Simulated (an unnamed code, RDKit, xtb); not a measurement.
# C7H6S2: which of the isomers drawn lies lowest?

A sample of isomers of C7H6S2 is drawn. Aim: find which of them has the lowest free energy at 298.15 K, then its properties. The sample is small against all isomers, and the most stable one of this formula need not be in it.

The funnel: GFN2-xTB relaxations, single points with a density functional, relaxations at r2SCAN-D4/def2-SVP, harmonic vibrations (at GFN2-xTB), and a last energy at a higher level. All values are calculated.

**1. Possible bonding patterns**

Isomers were taken from a list of plausible structures; this is a sample, not all of them. That gives 10 candidates.

| label | SMILES | spin |
| --- | --- | --- |
| c068 | C#Cc1ccc(CS)s1 | singlet |
| c299 | Sc1cccc2c1[C@@H]2S | singlet |
| c324 | C#C[C@@H]1SC[C@H](C#C)S1 | singlet |
| c394 | C=Cc1cc(=S)ccs1 | singlet |
| c420 | C#CC#CCC(=S)CS | singlet |
| c471 | CS/C=C/C#CC=C=S | singlet |
| c489 | C=Cc1c(C)c(=S)c1=S | singlet |
| c636 | Sc1ccc2c(c1S)C2 | singlet |
| c792 | C#Cc1csc(S)c1C | singlet |
| c827 | C=C=Cc1cc(S)cs1 | singlet |

Candidates are built by distance geometry, with a force field where one applies, in up to four conformers (letters a to d).

**2. First filter: tight binding**

All 15 starts are relaxed the same way. One of them, c420a (taken from a list of plausible isomers, embedded by distance geometry and MMFF94), in full:

The input, start.xyz:

```xyz
15
c420a
C      3.234830    -0.779737    -1.802598
C      2.328965    -0.588446    -0.940572
C      1.272968    -0.347731     0.133783
C      0.435082    -0.133375     0.966000
C     -0.590081     0.089950     1.966834
C     -0.524384     1.510460     2.470171
C     -1.110802     2.628307     1.637295
S      0.081398     1.873797     4.003117
S     -2.889694     2.726320     1.862864
H      3.970910    -0.952399    -2.511370
H     -0.488173    -0.618859     2.844034
H     -1.590384    -0.116050     1.568158
H     -0.652368     3.541693     1.773629
H     -0.968130     2.369881     0.535205
H     -2.842570     3.125654     3.107073
```

Command:

```
$ xtb start.xyz --gfn 2 --opt
```

Log, cut to the lines that bear on the results:

```text
* xtb version 6.7.1
[...]
          :  # basis functions                  54          :
[...]
          :  # electrons                        46          :
[...]
          :  Hamiltonian                  GFN2-xTB          :
[...]
          :  net charge                          0          :
          :  unpaired electrons                  0          :
[...]
   *** convergence criteria satisfied after 14 iterations ***
[...]
   *** GEOMETRY OPTIMIZATION CONVERGED AFTER 21 ITERATIONS ***
[...]
   *** convergence criteria satisfied after 3 iterations ***
[...]
         ::                     SUMMARY                     ::
         :::::::::::::::::::::::::::::::::::::::::::::::::::::
         :: total energy             -24.376542563232 Eh    ::
         :: gradient norm              0.000759269439 Eh/a0 ::
         :: HOMO-LUMO gap              1.449471284864 eV    ::
         ::.................................................::
         :: SCC energy               -24.822841149533 Eh    ::
         :: -> isotropic ES            0.009585804756 Eh    ::
         :: -> anisotropic ES         -0.001626487348 Eh    ::
         :: -> anisotropic XC          0.025485311667 Eh    ::
         :: -> dispersion             -0.013171394987 Eh    ::
         :: repulsion energy           0.446298586302 Eh    ::
         :: add. restraining           0.000000000000 Eh    ::
         :: total charge              -0.000000000000 e     ::
         :::::::::::::::::::::::::::::::::::::::::::::::::::::
[...]
        23        2.0000           -0.3719294             -10.1207 (HOMO)
        24                         -0.3186623              -8.6712 (LUMO)
[...]
     #   Z          covCN         q      C6AA      α(0)
     1   6          1.910    -0.086    33.473     9.344
     2   6          1.963     0.008    30.863     8.971
     3   6          1.963    -0.015    31.480     9.061
     4   6          1.977    -0.029    31.829     9.111
     5   6          3.850    -0.046    21.355     6.573
     6   6          3.000     0.101    25.755     8.325
     7   6          3.852    -0.007    20.673     6.467
     8  16          1.076    -0.237   149.280    20.663
     9  16          1.944    -0.247   151.645    20.726
    10   1          0.928     0.081     1.966     2.192
    11   1          0.924     0.081     1.973     2.196
    12   1          0.924     0.088     1.900     2.156
    13   1          0.925     0.068     2.106     2.269
    14   1          0.925     0.074     2.043     2.235
[...]
     #   Z sym  total        # sym  WBO       # sym  WBO       # sym  WBO
 ---------------------------------------------------------------------------
     1   6      3.951 --     2      2.738    10      0.972     4      0.232
     2   6      3.981 --     1      2.738     3      1.217
     3   6      3.982 --     4      2.642     2      1.217
     4   6      3.976 --     3      2.642     5      1.036     1      0.232
     5   6      3.994 --     4      1.036     6      1.008    11      0.949
                            12      0.923
     6   6      3.954 --     8      1.804     7      1.053     5      1.008
     7   6      3.975 --     6      1.053    13      0.972    14      0.954
                             9      0.954
     8  16      2.020 --     6      1.804
     9  16      2.053 --    15      0.962     7      0.954
    10   1      0.993 --     1      0.972
    11   1      0.988 --     5      0.949
[...]
molecular dipole:
                 x           y           z       tot (Debye)
 q only:       -0.109      -0.214      -0.481
   full:        0.088      -0.152      -0.519       1.391
molecular quadrupole (traceless):
[...]
          | TOTAL ENERGY              -24.376542563232 Eh   |
          | GRADIENT NORM               0.000759269439 Eh/α |
          | HOMO-LUMO GAP               1.449471284864 eV   |
           -------------------------------------------------
[...]
```

**3. The minima found**

15 of the 15 relaxations converged. 15 distinct structures remain:

| label | start | SMILES after | spin | energy (kcal/mol) |
| --- | --- | --- | --- | --- |
| c394b | drawn | C=Cc1cc(=S)ccs1 | singlet | 0.0 |
| c394a | drawn | C=Cc1cc(=S)ccs1 | singlet | 1.0 |
| c792a | drawn | C#Cc1csc(S)c1C | singlet | 11.1 |
| c827a | drawn | C=C=Cc1cc(S)cs1 | singlet | 12.1 |
| c827b | drawn | C=C=Cc1cc(S)cs1 | singlet | 12.1 |
| c068a | drawn | C#Cc1ccc(CS)s1 | singlet | 13.5 |
| c636a | drawn | Sc1ccc2c(c1S)C2 | singlet | 21.7 |
| c299a | drawn | Sc1cccc2c1[C@@H]2S | singlet | 22.4 |
| c489b | drawn | C=Cc1c(C)c(=S)c1=S | singlet | 26.6 |
| c489a | drawn | C=Cc1c(C)c(=S)c1=S | singlet | 27.4 |
| c471a | drawn | CS/C=C/C#CC=C=S | singlet | 50.1 |
| c324a | drawn | C#C[C@@H]1SC[C@H](C#C)S1 | singlet | 53.9 |
| c420a | drawn | C#CC#CCC(=S)CS | singlet | 58.7 |
| c420c | drawn | C#CC#CCC(=S)CS | singlet | 60.1 |
| c420b | drawn | C#CC#CCC(=S)CS | singlet | 60.7 |

**4. Screening with a density functional**

A choice of the minima (the low ones first, few conformers of a pattern, up to a cap) and the lowest that fell apart get a single point at r2SCAN-D4/def2-SVP on the tight-binding geometry, and one at HF/STO-3G for comparison. The lowest singlets are also tried as triplets at the same geometry (label ending in t). The first, c394b:

The input, input.yaml:

```yaml
crystal:
  periodic: [false, false, false]
  atoms:
    - {symbol: C, position_ang: [-0.487694, -2.217044, 1.251013]}
    - {symbol: C, position_ang: [0.140901, -1.164811, 1.765290]}
    - {symbol: C, position_ang: [-0.339039, 0.201332, 1.718128]}
    - {symbol: C, position_ang: [0.362067, 1.219623, 2.279137]}
    - {symbol: C, position_ang: [-0.004734, 2.594254, 2.297371]}
    - {symbol: C, position_ang: [-1.229050, 3.006357, 1.681960]}
    - {symbol: C, position_ang: [-2.080743, 2.172264, 1.066196]}
    - {symbol: S, position_ang: [0.982032, 3.711864, 3.033322]}
    - {symbol: S, position_ang: [-1.867658, 0.466024, 0.901630]}
    - {symbol: H, position_ang: [-1.432210, -2.125515, 0.741142]}
    - {symbol: H, position_ang: [-0.072283, -3.206480, 1.322391]}
    - {symbol: H, position_ang: [1.090039, -1.290623, 2.269464]}
    - {symbol: H, position_ang: [1.298936, 0.979781, 2.765683]}
    - {symbol: H, position_ang: [-1.461246, 4.061087, 1.728057]}
    - {symbol: H, position_ang: [-2.996065, 2.513049, 0.608912]}
basis:
  gaussian:
    orbitals: def2-SVP
hamiltonian:
  xc: r2scan
  dispersion: d4
scf:
  lower_state_search: "off"
```

Command:

```
$ dft run input.yaml --threads 4 --pin off --max-ram 7830MiB --events-out events.jsonl --progress --plain --runs-dir runs
```

Log, cut to the lines that bear on the results:

```text
Warning: RAYON_NUM_THREADS=4 ignored (pool sized by the plan → 4); use --threads N
Functional definition: r2SCAN
  name "r2SCAN"
[...]
1864 factors; their error is unknown
[...]
mean field -29008.32373894 eV, -1066.0362348581 hartree, gradient 7.2e-6 eV, S^2 0.000000; 0 other end points of the search recorded, 0 dependent functions left out
reference -29008.32374930 eV, -1066.0362352387 hartree; 40, 40 occupied and 124, 124 virtual orbitals, 1864 factors
Total energy: -29008.46585872 eV, -1066.0414576637 hartree
Checks for a lower state left out: stability, starts, cluster_reference, orbital_swaps, neighbouring_geometries, increment
```

Wall time 2.9 s (4 threads of Arm Neoverse V1, shared host); peak memory 0.24 GiB.

Relative energies in kcal/mol, each column from its lowest structure that stays in one piece:

| label | SMILES | spin | GFN2-xTB | HF/STO-3G | r2SCAN-D4/def2-SVP |
| --- | --- | --- | --- | --- | --- |
| c394b | C=Cc1cc(=S)ccs1 | singlet | 0.0 | 9.6 | 0.0 |
| c394a | C=Cc1cc(=S)ccs1 | singlet | 1.0 | 10.8 | 2.2 |
| c827b | C=C=Cc1cc(S)cs1 | singlet | 12.1 | 13.1 | 19.1 |
| c827a | C=C=Cc1cc(S)cs1 | singlet | 12.1 | 13.6 | 19.7 |
| c792a | C#Cc1csc(S)c1C | singlet | 11.1 | 0.0 | 22.9 |
| c489b | C=Cc1c(C)c(=S)c1=S | singlet | 26.6 | 41.3 | 24.5 |
| c068a | C#Cc1ccc(CS)s1 | singlet | 13.5 | 6.0 | 24.8 |
| c489a | C=Cc1c(C)c(=S)c1=S | singlet | 27.4 | 42.2 | 26.0 |
| c636a | Sc1ccc2c(c1S)C2 | singlet | 21.7 | 28.6 | 30.7 |
| c299a | Sc1cccc2c1[C@@H]2S | singlet | 22.4 | 26.8 | 32.6 |
| c394bt | C=Cc1cc(=S)ccs1 | triplet | – | – | 40.0 |
| c827bt | C=C=Cc1cc(S)cs1 | triplet | – | – | 81.4 |

**5. Refinement at r2SCAN-D4/def2-SVP**

3 candidates are relaxed at r2SCAN-D4/def2-SVP (chosen among the lowest in one piece, one conformer a pattern). The first, c394b:

input.yaml, as its differences from that of step 4:

```diff
@@ -22,3 +22,3 @@
 hamiltonian:
-  xc: r2scan
+  xc: {name: r2SCAN}
   dispersion: d4
@@ -26 +26,3 @@
   lower_state_search: "off"
+relax:
+  f_tol: 0.006
```

Command:

```
$ dft run input.yaml --threads 4 --pin off --max-ram 7830MiB --events-out events.jsonl --progress --plain --runs-dir runs
```

Log, cut to the lines that bear on the results:

```text
Warning: RAYON_NUM_THREADS=4 ignored (pool sized by the plan → 4); use --threads N
[...]
[... 2 set-up lines as earlier in the session ...]
[...]
1864 factors; their error is unknown
[...]
mean field -29008.32373745 eV, -1066.0362348033 hartree, gradient 3.1e-6 eV, S^2 0.000000; 0 other end points of the search recorded, 0 dependent functions left out
[...]
reference -29008.32374781 eV, -1066.0362351839 hartree; 40, 40 occupied and 124, 124 virtual orbitals, 1864 factors
relax step   1: F+E_penalty+E_count = -29008.46584687 eV  Δ(F+E_penalty+E_count) = +0.000e0 eV  max|allowed force component| = 7.630e-1 eV/Å  Δτ_max = 0.0000 Å  (24 SCF iters, accepted)
[...]
relax step   5: F+E_penalty+E_count = -29008.54120312 eV  Δ(F+E_penalty+E_count) = +4.342e-4 eV  max|allowed force component| = 8.025e-2 eV/Å  Δτ_max = 0.0182 Å  (23 SCF iters, rejected (line search))
[...]
Atom 6 at    -2.087072     2.178335     1.065273 Å, force    -0.000408     0.000078    -0.000767 eV/Å
Atom 7 at     1.013916     3.742289     3.054323 Å, force     0.001464     0.001171     0.001012 eV/Å
Atom 8 at    -1.888015     0.471325     0.897991 Å, force    -0.002123    -0.002830    -0.000502 eV/Å
Atom 9 at    -1.441919    -2.195420     0.718498 Å, force     0.000624     0.000277     0.000783 eV/Å
Atom 10 at    -0.029194    -3.243340     1.336832 Å, force     0.000421    -0.000318     0.000268 eV/Å
Atom 11 at     1.084362    -1.284568     2.274517 Å, force    -0.000443     0.001184     0.000597 eV/Å
Atom 12 at     1.305658     0.959311     2.764600 Å, force    -0.000262    -0.001335    -0.000188 eV/Å
Atom 13 at    -1.474410     4.091267     1.719925 Å, force     0.000605    -0.000057     0.000351 eV/Å
Atom 14 at    -3.012946     2.538976     0.606210 Å, force    -0.000426     0.001521    -0.000158 eV/Å
Dipole moment:    -0.496618    -0.707852    -0.392802 e Å
Checks for a lower state left out: stability, starts, cluster_reference, orbital_swaps, neighbouring_geometries, increment
```

It took 20 s on 4 threads of Arm Neoverse V1, shared host; peak memory 0.25 GiB.

Energy change by step (eV): 0.0000, -0.0702, -0.0757, -0.0758, -0.0754, -0.0765.

After the run. Bond lengths: C1–C2 1.345 Å, C2–C3 1.459 Å, C3–C4 1.373 Å, C4–C5 1.443 Å, C5–C6 1.448 Å, C6–C7 1.359 Å, C5–S8 1.669 Å, C3–S9 1.752 Å, C7–S9 1.727 Å, C1–H10 1.095 Å, C1–H11 1.093 Å, C2–H12 1.096 Å, C4–H13 1.095 Å, C6–H14 1.094 Å, C7–H15 1.095 Å. Some angles: C1–C2–C3 126.7°, C2–C3–C4 121.0°, C2–C3–S9 116.6°, C4–C3–S9 122.5°, C3–C4–C5 127.3°, C4–C5–C6 117.5°, C4–C5–S8 121.1°, C6–C5–S8 121.4°, C5–C6–C7 124.7°, C6–C7–S9 126.0°.

**6. The relaxed candidates**

| label | spin | r2SCAN-D4/def2-SVP (kcal/mol) | r2SCAN-D4/def2-SVP, relaxed (kcal/mol) | time |
| --- | --- | --- | --- | --- |
| c394b | singlet | 0.0 | 0.0 | 20 s |
| c827b | singlet | 19.1 | 18.5 | 84 s |
| c792a | singlet | 22.9 | 21.0 | 1.8 min |

c394b: Bond lengths: C1–C2 1.345 Å, C2–C3 1.459 Å, C3–C4 1.373 Å, C4–C5 1.443 Å, C5–C6 1.448 Å, C6–C7 1.359 Å, C5–S8 1.669 Å, C3–S9 1.752 Å, C7–S9 1.727 Å, C1–H10 1.095 Å, C1–H11 1.093 Å, C2–H12 1.096 Å, C4–H13 1.095 Å, C6–H14 1.094 Å, C7–H15 1.095 Å. Some angles: C1–C2–C3 126.7°, C2–C3–C4 121.0°, C2–C3–S9 116.6°, C4–C3–S9 122.5°, C3–C4–C5 127.3°, C4–C5–C6 117.5°, C4–C5–S8 121.1°, C6–C5–S8 121.4°, C5–C6–C7 124.7°, C6–C7–S9 126.0°.

c827b: Bond lengths: C1–C2 1.308 Å, C2–C3 1.322 Å, C3–C4 1.453 Å, C4–C5 1.383 Å, C5–C6 1.427 Å, C6–C7 1.379 Å, C6–S8 1.773 Å, C4–S9 1.743 Å, C7–S9 1.725 Å, C1–H10 1.098 Å, C1–H11 1.098 Å, C3–H12 1.099 Å, C5–H13 1.092 Å, S8–H14 1.353 Å, C7–H15 1.090 Å. Some angles: C1–C2–C3 179.7°, C2–C3–C4 126.2°, C3–C4–C5 127.0°, C3–C4–S9 122.2°, C5–C4–S9 110.8°, C4–C5–C6 113.0°, C5–C6–C7 112.5°, C5–C6–S8 125.2°, C7–C6–S8 122.2°, C6–C7–S9 111.7°.

c792a: Bond lengths: C1–C2 1.219 Å, C2–C3 1.420 Å, C3–C4 1.388 Å, C3–C6 1.444 Å, C5–C6 1.384 Å, C6–C7 1.492 Å, C4–S8 1.710 Å, C5–S8 1.746 Å, C5–S9 1.761 Å, C1–H10 1.074 Å, C4–H11 1.090 Å, S9–H12 1.357 Å, C7–H13 1.102 Å, C7–H14 1.098 Å, C7–H15 1.102 Å. Some angles: C1–C2–C3 178.6°, C2–C3–C4 124.1°, C2–C3–C6 123.1°, C4–C3–C6 112.8°, C3–C4–S8 112.0°, C3–C6–C5 111.4°, C3–C6–C7 122.9°, C5–C6–C7 125.7°, C6–C5–S8 111.8°, C6–C5–S9 127.9°.

(Continued in part 2 of 2.)
